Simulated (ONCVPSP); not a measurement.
**An ONCV potential for Cm, from input to tests**

Do these settings give a usable potential? It is generated, then checked for transferability, scattering, ghosts and hardness.

Method: ONCVPSP 4.0.1, PBEsol, scalar-relativistic.

### 1 The design

The settings as typed:

| Item | Value |
| --- | --- |
| element | curium (Cm, Z = 96) |
| type | optimised norm-conserving Vanderbilt (ONCV) |
| frozen core | [Xe] 4f14 5d10 |
| valence charge | 18 |
| reference configuration | 5f7 6s2 6p6 6d1 7s2 |
| partial waves | 6s+7s: rc 2.30 bohr, ncon 4, nbas 8, qcut 6.2 1/bohr, 2 projectors; 6p: rc 1.70 bohr, ncon 3, nbas 6, qcut 4.5 1/bohr, 3 projectors, debl 3.9 Ha; 6d: rc 3.70 bohr, ncon 4, nbas 9, qcut 4.8 1/bohr, 2 projectors, debl 1 Ha; 5f: rc 1.25 bohr, ncon 3, nbas 7, qcut 16.1 1/bohr, local |
| local potential | the f channel |
| core correction | not asked for |

An earlier all-electron run gives the scale for the radii.

All-electron outer shells of the reference configuration (PBEsol, scalar-relativistic, ld1.x):

```
shell  level (eV)  outermost node (bohr)  outermost maximum (bohr)
   5d     -120.98                   0.40                      0.73
   6s      -56.11                   0.72                      1.23
   6p      -25.98                   0.82                      1.49
   5f       -6.81                   0.40                      0.91
   7s       -4.56                   1.60                      3.23
   6d       -2.03                   0.98                      2.25
   7p       -1.08                   2.06                      4.76
```

### 2 Generation

Cm.dat reads:

```
# ATOM AND REFERENCE CONFIGURATION
# atsym  z   nc   nv     iexc    psfile
  Cm 96.00   13    5  -116133      upf
#
#   n    l    f
    1    0    2.00
    2    0    2.00
    2    1    6.00
    3    0    2.00
    3    1    6.00
    3    2   10.00
    4    0    2.00
    4    1    6.00
    4    2   10.00
    4    3   14.00
    5    0    2.00
    5    1    6.00
    5    2   10.00
    5    3    7.00
    6    0    2.00
    6    1    6.00
    6    2    1.00
    7    0    2.00
#
# PSEUDOPOTENTIAL AND OPTIMIZATION
# lmax
    3
#
#   l,   rc,      ep,       ncon, nbas, qcut
    0    2.30    0.00    4    8    6.20
    1    1.70    0.00    3    6    4.50
    2    3.70    0.00    4    9    4.80
    3    1.25    0.00    3    7   16.10
#
# LOCAL POTENTIAL
# lloc, lpopt,  rc(5),   dvloc0
    3    5    1.25    0.00
#
# VANDERBILT-KLEINMAN-BYLANDER PROJECTORs
# l, nproj, debl
    0    2    0.50
    1    3    3.90
    2    2    1.00
    3    0    2.00
#
# MODEL CORE CHARGE
# icmod, fcfact, rcfact
    0    0.00    0.00
#
# LOG DERIVATIVE ANALYSIS
# epsh1, epsh2, depsh
   -4.00    5.00    0.02
#
# OUTPUT GRID
# rlmax, drl
    6.00    0.01
#
# TEST CONFIGURATIONS
# ncnf
    4
# nvcnf
#   n    l    f
    5
    5    3    7.00
    6    0    2.00
    6    1    6.00
    6    2    1.00
    7    0    1.00
#
    5
    5    3    7.00
    6    0    2.00
    6    1    6.00
    6    2    1.00
    7    0    0.00
#
    5
    5    3    7.00
    6    0    2.00
    6    1    6.00
    6    2    0.00
    7    0    0.00
#
    5
    5    3    7.00
    6    0    1.00
    6    1    6.00
    6    2    1.00
    7    0    2.00
#
```

Launch:

```bash
$ oncvpsp.x < Cm.dat > Cm.out
```

What the program wrote to Cm.out (without the consistency checks and plot data):

```text
ONCVPSP  (Optimized Norm-Conservinng Vanderbilt PSeudopotential)
scalar-relativistic version 4.0.1

#   n    l    f        energy (Ha)
    1    0    2.00    -4.7386389E+03
    2    0    2.00    -9.0082468E+02
    2    1    6.00    -7.3578305E+02
    3    0    2.00    -2.3064312E+02
    3    1    6.00    -1.8533992E+02
    3    2   10.00    -1.4882476E+02
    4    0    2.00    -6.0319173E+01
    4    1    6.00    -4.5560951E+01
    4    2   10.00    -3.1678579E+01
    4    3   14.00    -1.7284994E+01
    5    0    2.00    -1.3755407E+01
    5    1    6.00    -9.0914465E+00
    5    2   10.00    -4.4458757E+00
    5    3    7.00    -2.5019094E-01
    6    0    2.00    -2.0620076E+00
    6    1    6.00    -9.5460792E-01
    6    2    1.00    -7.4672933E-02
    7    0    2.00    -1.6750580E-01

Reference configufation results
  iterations    30
  all-electron total energy (Ha)   -3.12182394D+04

Begin loop to  construct optimized pseudo wave functions
and semi-local pseudopoentials for all angular momenta

Calculating optimized projector #   1

 for l=   0

    Fraction of norm inside rc  0.973231
    Optimizing pswf for qcut=   6.20 a_B^-1,  ecut=  19.25 Ha
    Residual kinetic energy error=  1.00D-07 Ha

    Energy error per electron        Cutoff
         Ha          eV             Ha
         0.01000     0.27211        8.86
         0.00100     0.02721       11.97
         0.00010     0.00272       14.28
         0.00001     0.00027       16.11

Calculating optimized projector #   2

 for l=   0

    Fraction of norm inside rc  0.091899
    Optimizing pswf for qcut=   6.20 a_B^-1,  ecut=  19.25 Ha
    Residual kinetic energy error=  2.31D-07 Ha

    Energy error per electron        Cutoff
         Ha          eV             Ha
         0.01000     0.27211        7.17
         0.00100     0.02721       11.22
         0.00010     0.00272       14.05
         0.00001     0.00027       16.25

   Wellstate for l =  1  n =  8
     eigenvalue =   2.9454
     asymptotic potential =   3.4454
     half-point radius =  3.1177

   Wellstate for l =  1  n =  9
     eigenvalue =   6.8454
     asymptotic potential =   7.3454
     half-point radius =  2.9125

Calculating optimized projector #   1

 for l=   1

    Fraction of norm inside rc  0.560930
    Optimizing pswf for qcut=   4.49 a_B^-1,  ecut=  10.08 Ha
    Residual kinetic energy error=  5.57D-03 Ha

    Energy error per electron        Cutoff
         Ha          eV             Ha
         0.01000     0.27211        8.50
         0.00100     0.02721       32.65
         0.00010     0.00272       55.57

Calculating optimized projector #   2

 for l=   1

    Fraction of norm inside rc  0.086443
    Optimizing pswf for qcut=   4.49 a_B^-1,  ecut=  10.08 Ha
    Residual kinetic energy error=  2.37D-02 Ha

    Energy error per electron        Cutoff
         Ha          eV             Ha
         0.01000     0.27211       11.76
         0.00100     0.02721       28.00
         0.00010     0.00272       47.67
         0.00001     0.00027       61.32

Calculating optimized projector #   3

 for l=   1

    Fraction of norm inside rc  0.088006
    Optimizing pswf for qcut=   4.49 a_B^-1,  ecut=  10.08 Ha
    Residual kinetic energy error=  1.26D-01 Ha

    Energy error per electron        Cutoff
         Ha          eV             Ha
         0.01000     0.27211       21.62
         0.00100     0.02721       45.06
         0.00010     0.00272       74.28
         0.00001     0.00027      124.88

   Wellstate for l =  2  n =  8
     eigenvalue =   0.9253
     asymptotic potential =   1.4253
     half-point radius =  6.4800

Calculating optimized projector #   1

 for l=   2

    Fraction of norm inside rc  0.711173
    Optimizing pswf for qcut=   4.80 a_B^-1,  ecut=  11.54 Ha
    Residual kinetic energy error=  1.04D-09 Ha

    Energy error per electron        Cutoff
         Ha          eV             Ha
         0.01000     0.27211        4.02
         0.00100     0.02721        5.69
         0.00010     0.00272        7.09
         0.00001     0.00027        8.29

Calculating optimized projector #   2

 for l=   2

    Fraction of norm inside rc  0.299450
    Optimizing pswf for qcut=   4.80 a_B^-1,  ecut=  11.54 Ha
    Residual kinetic energy error=  1.96D-08 Ha

    Energy error per electron        Cutoff
         Ha          eV             Ha
         0.01000     0.27211        4.75
         0.00100     0.02721        6.35
         0.00010     0.00272        7.74
         0.00001     0.00027        8.95

Calculating optimized projector #   1

 for l=   3

    Fraction of norm inside rc  0.604604
    Optimizing pswf for qcut=  16.11 a_B^-1,  ecut= 129.78 Ha
    Residual kinetic energy error=  6.76D-09 Ha

    Energy error per electron        Cutoff
         Ha          eV             Ha
         0.01000     0.27211       58.54
         0.00100     0.02721       72.35
         0.00010     0.00272       83.92
         0.00001     0.00027       93.45

Construct Vanderbilt / Kleinmman-Bylander projectors

B matrix Hermiticity error, ll=   0
   1   2    2.1125E-04

  Orthonormal projector coefficients  1.7581E+01  1.3229E+00

B matrix Hermiticity error, ll=   1
   1   2   -5.7014E-04
   1   3    9.4770E-04
   2   3    3.6949E-04

  Orthonormal projector coefficients  2.2543E+01  5.5046E+00  1.3042E+00

B matrix Hermiticity error, ll=   2
   1   2   -4.9495E-05

  Orthonormal projector coefficients  7.4562E+00  4.4269E-01

Pseudoatom total energy  -95.778901

Diagnostic tests using Vanderbilt-Kleinman-Bylander pseudopotentials
  1 or more projectors used as specified by nproj input data

   l    rcore       rmatch      e in        delta e   norm test  slope test

   0   2.3020295   2.3719241  -2.0620076   0.0000015   1.0001825   1.0001709
   0   2.3020295   2.3719241  -0.1675058   0.0000013   1.0000260   1.0000207

   1   1.7069148   1.7587404  -0.9546079   0.0000998   1.0001354   1.0003834
   1   1.7069148   1.7587404   2.9453921  -0.0000350   1.0004869   1.0004869
   1   1.7069148   1.7587404   6.8453921   0.0007063   1.0004569   1.0004569

   2   3.7149189   3.8277119  -0.0746729  -0.0000003   1.0000176   1.0000170
   2   3.7149189   3.8277119   0.9253271   0.0000072   1.0000359   1.0000359

   3   1.2505954   1.2885662  -0.2501909   0.0000219   1.0000085   0.9999655

 Testing for bound ghosts
   n   l    E NL Schr. Eq   E Basis Diag.   E Cutoff

       0                      -12.820788     50.07  WARNING - GHOST(-)
   1   0       -2.062006       -2.061979     50.07
   2   0       -0.167504       -0.151928     50.07

   2   1       -0.954508       -0.954167     76.13

   3   2       -0.074673       -0.074379     32.12

 Testing for highly-localized positive-energy ghosts
       l    <radius>/rc     E Basis Diag.   E Cutoff

       1        0.242636        3.834549     76.13  WARNING - GHOST(+)

       2        0.172730        0.588595     32.12  WARNING - GHOST(+)

Test configuration 0

   n   l     f        eae           eps        diff
   1   0  2.0000-4738.63887211
   2   0  2.0000 -900.82468388
   2   1  6.0000 -735.78305226
   3   0  2.0000 -230.64311830
   3   1  6.0000 -185.33992419
   3   2 10.0000 -148.82475548
   4   0  2.0000  -60.31917349
   4   1  6.0000  -45.56095075
   4   2 10.0000  -31.67857939
   4   3 14.0000  -17.28499420
   5   0  2.0000  -13.75540701
   5   1  6.0000   -9.09144653
   5   2 10.0000   -4.44587573
   5   3  7.0000   -0.25019094   -0.25016899    2.19D-05
   6   0  2.0000   -2.06200765   -2.06200611    1.54D-06
   6   1  6.0000   -0.95460792   -0.95450813    9.98D-05
   6   2  1.0000   -0.07467293   -0.07467327   -3.42D-07
   7   0  2.0000   -0.16750580   -0.16750449    1.32D-06

    Total energies and differences
      AE_ref= -3.12182394D+04  AE_tst= -3.12182394D+04  dif=  0.00D+00
      PS_ref= -9.57789006D+01  PS_tst= -9.57789006D+01  dif=  5.68D-14
      PSP excitation error= -5.68D-14

Test configuration 1

   n   l     f        eae           eps        diff
   1   0  2.0000-4738.87672024
   2   0  2.0000 -901.06152345
   2   1  6.0000 -736.01989973
   3   0  2.0000 -230.87962142
   3   1  6.0000 -185.57642766
   3   2 10.0000 -149.06123075
   4   0  2.0000  -60.55577193
   4   1  6.0000  -45.79755183
   4   2 10.0000  -31.91516258
   4   3 14.0000  -17.52154223
   5   0  2.0000  -13.99195052
   5   1  6.0000   -9.32802733
   5   2 10.0000   -4.68248798
   5   3  7.0000   -0.48667516   -0.48708101   -4.06D-04
   6   0  2.0000   -2.29928452   -2.29946186   -1.77D-04
   6   1  6.0000   -1.19158165   -1.19137825    2.03D-04
   6   2  1.0000   -0.28912143   -0.28901324    1.08D-04
   7   0  1.0000   -0.36441904   -0.36444782   -2.88D-05

    Total energies and differences
      AE_ref= -3.12182394D+04  AE_tst= -3.12179756D+04  dif=  2.64D-01
      PS_ref= -9.57789006D+01  PS_tst= -9.55149183D+01  dif=  2.64D-01
      PSP excitation error= -1.69D-04

Test configuration 2

   n   l     f        eae           eps        diff
   1   0  2.0000-4739.15247856
   2   0  2.0000 -901.33580099
   2   1  6.0000 -736.29419007
   3   0  2.0000 -231.15318463
   3   1  6.0000 -185.84998750
   3   2 10.0000 -149.33477541
   4   0  2.0000  -60.82945318
   4   1  6.0000  -46.07123568
   4   2 10.0000  -32.18882011
   4   3 14.0000  -17.79512761
   5   0  2.0000  -14.26549232
   5   1  6.0000   -9.60163690
   5   2 10.0000   -4.95619547
   5   3  7.0000   -0.75972138   -0.76073078   -1.01D-03
   6   0  2.0000   -2.57384479   -2.57423152   -3.87D-04
   6   1  6.0000   -1.46419433   -1.46387401    3.20D-04
   6   2  1.0000   -0.53293382   -0.53264750    2.86D-04

    Total energies and differences
      AE_ref= -3.12182394D+04  AE_tst= -3.12175049D+04  dif=  7.34D-01
      PS_ref= -9.57789006D+01  PS_tst= -9.50439643D+01  dif=  7.35D-01
      PSP excitation error= -4.79D-04

Test configuration 3

psatom: WARNING lschvkbb convergence error n,l,iter=   3   2   3
ea(ii),et,emin,emax -7.467327E-02 -8.214060E-02 -8.214060E-02 -8.214060E-02
run_config: WARNING for fully non-local PS atom, stg. 1
 WARNING no output for configuration 4

Test configuration 4

   n   l     f        eae           eps        diff
   1   0  2.0000-4739.09998866
   2   0  2.0000 -901.27424967
   2   1  6.0000 -736.23277169
   3   0  2.0000 -231.08543844
   3   1  6.0000 -185.78220118
   3   2 10.0000 -149.26709198
   4   0  2.0000  -60.76225603
   4   1  6.0000  -46.00403585
   4   2 10.0000  -32.12143959
   4   3 14.0000  -17.72712270
   5   0  2.0000  -14.19614892
   5   1  6.0000   -9.53212692
   5   2 10.0000   -4.88466004
   5   3  7.0000   -0.66514956   -0.67200364   -6.85D-03
   6   0  1.0000   -2.47003730   -2.47604726   -6.01D-03
   6   1  6.0000   -1.33310313   -1.33337281   -2.70D-04
   6   2  1.0000   -0.36731730   -0.36622974    1.09D-03
   7   0  2.0000   -0.41277724   -0.41303898   -2.62D-04

    Total energies and differences
      AE_ref= -3.12182394D+04  AE_tst= -3.12159821D+04  dif=  2.26D+00
      PS_ref= -9.57789006D+01  PS_tst= -9.35164205D+01  dif=  2.26D+00
      PSP excitation error= -5.22D-03
```

Run time: 9.6 s. Hardware: 1 thread of Intel Xeon Platinum 8259CL at 2.50GHz, shared host.

Partial waves on a coarse radial grid (AE all-electron, PS pseudo):

```tsv
r (bohr)	6s AE	6s PS	6p AE	6p PS
0.185	0.2538	0.1335	0.1482	0.0233
0.370	-0.2156	0.2917	-0.0229	0.0967
0.555	-0.5330	0.4790	-0.4836	0.2196
0.740	0.0983	0.6738	-0.2054	0.3748
0.925	0.7135	0.8374	0.2875	0.5381
1.110	1.0066	0.9329	0.6636	0.6944
1.295	1.0397	0.9419	0.8604	0.8273
1.480	0.9330	0.8714	0.9149	0.8997
1.665	0.7738	0.7480	0.8794	0.8791
1.850	0.6111	0.6041	0.7963	0.7962
2.035	0.4671	0.4662	0.6937	0.6936
2.220	0.3491	0.3490	0.5888	0.5887
2.405	0.2567	0.2566	0.4906	0.4905
2.590	0.1865	0.1864	0.4034	0.4034
2.775	0.1343	0.1343	0.3285	0.3285
2.960	0.0961	0.0960	0.2656	0.2656
3.145	0.0684	0.0684	0.2135	0.2135
3.330	0.0485	0.0484	0.1709	0.1709
3.515	0.0342	0.0342	0.1363	0.1363
3.700	0.0241	0.0241	0.1084	0.1084
3.885	0.0169	0.0169	0.0860	0.0860
4.070	0.0119	0.0119	0.0680	0.0680
4.255	0.0083	0.0083	0.0537	0.0537
4.440	0.0058	0.0058	0.0424	0.0424
4.625	0.0040	0.0040	0.0333	0.0333
4.810	0.0028	0.0028	0.0262	0.0262
```

### 3 Transferability, from the output's test configurations

1 test gave no usable energy difference (5f7 6s2 6p6 6d0 7s0).

Energies count from the reference configuration 5f7 6s2 6p6 6d1 7s2; the error is all-electron less pseudo.

```csv
valence configuration,charge,ΔE all-electron (eV),error AE − PS (meV)
5f7 6s2 6p6 6d1 7s1,+1,7.179,-4.6
5f7 6s2 6p6 6d1 7s0,+2,19.986,-13
5f7 6s1 6p6 6d1 7s2,+1,61.423,-142
```

### 4 Logarithmic derivatives

Taken from the files of the generation run. The phase is arctan(r·R′/R) of the radial function R, unwrapped, with energies in Ha. A pole is an energy at which the radial function vanishes at the test radius. The pseudo phase is shifted by a multiple of π to meet the all-electron one at the reference energy. Levels narrower than the energy grid can be missing from the poles. The last column is the largest difference on the grid between −0.5 and +0.5 Ha.

| channel | radius (bohr) | reference (Ha) | poles AE | poles PS | window around the reference with phases within 0.05 rad (Ha) | largest difference near zero (rad) |
| --- | --- | --- | --- | --- | --- | --- |
| s | 2.33 | -0.17 | -1.91, 3.15 | -1.91, 3.05 | below 4.3 | 0.001 |
| p | 1.73 | -0.95 | 1.33 | 1.33, 3.84 | below 3.8 | 0.000 |
| d | 3.76 | -0.07 | 0.10, 1.74, 4.39 | 0.10, 0.59, 1.74, 4.35 | below 0.6 | 0.000 |
| f | 1.27 | -0.25 | 2.02 | 2.06 | the whole range | 0.001 |

Phases (rad) along the scan:

```tsv
E (Ha)	s AE	s PS	p AE	p PS
-3.98	1.350	1.350	1.189	1.188
-3.50	1.316	1.316	1.117	1.116
-3.02	1.254	1.254	1.002	1.000
-2.54	1.045	1.045	0.787	0.786
-2.06	-1.373	-1.373	0.332	0.332
-1.58	-1.728	-1.728	-0.429	-0.429
-1.10	-1.854	-1.855	-0.978	-0.978
-0.62	-2.012	-2.012	-1.239	-1.239
-0.14	-2.362	-2.362	-1.376	-1.376
0.34	-3.354	-3.355	-1.461	-1.461
0.82	-4.170	-4.172	-1.521	-1.521
1.30	-4.440	-4.442	-1.568	-1.568
1.78	-4.560	-4.562	-1.608	-1.608
2.26	-4.630	-4.633	-1.646	-1.646
2.74	-4.678	-4.684	-1.685	-1.685
3.22	-4.718	-4.727	-1.729	-1.729
3.70	-4.755	-4.773	-1.784	-1.784
4.18	-4.794	-4.836	-1.859	-5.001
4.66	-4.843	-4.978	-1.980	-5.121
```

### 5 Convergence and ghost test

Read off the output, the cutoffs (Ha) at which the residual kinetic energy of the hardest occupied pseudo-wave falls to 1 and 0.1 mHa per electron: 72 Ha and 84 Ha.

The program's own ghost test: GHOST(-) flagged for s at -348.9 eV; GHOST(+) flagged for p at 104.3 eV, d at 16.0 eV.

Cutoff (Ha) at which the first wave of each channel reaches a given error (Ha per electron):

```tsv
error	s	p	d	f
1.0e-02	8.9	8.5	4.0	58.5
3.2e-03	10.6	12.8	4.9	65.7
1.0e-03	12.0	32.7	5.7	72.3
3.2e-04	13.2	39.0	6.4	78.4
1.0e-04	14.3	55.6	7.1	83.9
3.2e-05	15.4	78.4	7.8	88.9
```

### 6 Outcome

```
                                                quantity                                                value
  cutoffs for 1 and 0.1 mHa per electron, occupied waves                                      72 Ha and 84 Ha
                                            bound ghosts                                      s at -348.87 eV
                                          GHOST(+) flags                              p at 104 eV, d at 16 eV
                            largest test error (AE − PS)  -142 meV, for 5f7 6s1 6p6 6d1 7s2 (1 test unsolved)
largest phase difference near zero energy, channels read                                            0.001 rad
```

In words: A bound ghost (s) makes it unfit for use: electrons can fall into a state that the atom doesn't have. The worst unpolarised test, 5f7 6s1 6p6 6d1 7s2, is off by 142 meV on 61.4 eV; by total energies transferability rates as fair for so large an energy. That test lies far up in energy; among those under 40 eV, nearer to bonding, the largest error is 13 meV. Of the tests 1 gave no usable energy difference, which is a warning in itself. The potential is very hard: the looser tolerance needs 72 Ha. At the looser tolerance the 5f wave is the slowest; 6p needs 33 Ha. Near zero energy the phases of the channels with partial waves agree within 0.001 rad. The pseudo curves have a pole with no partner nearby in the atom's: d at 0.59 Ha. At positive energy that is a spurious or a displaced resonance. The program also flags highly localised states, GHOST(+) (p, d). All of this concerns the isolated atom, not yet a solid.
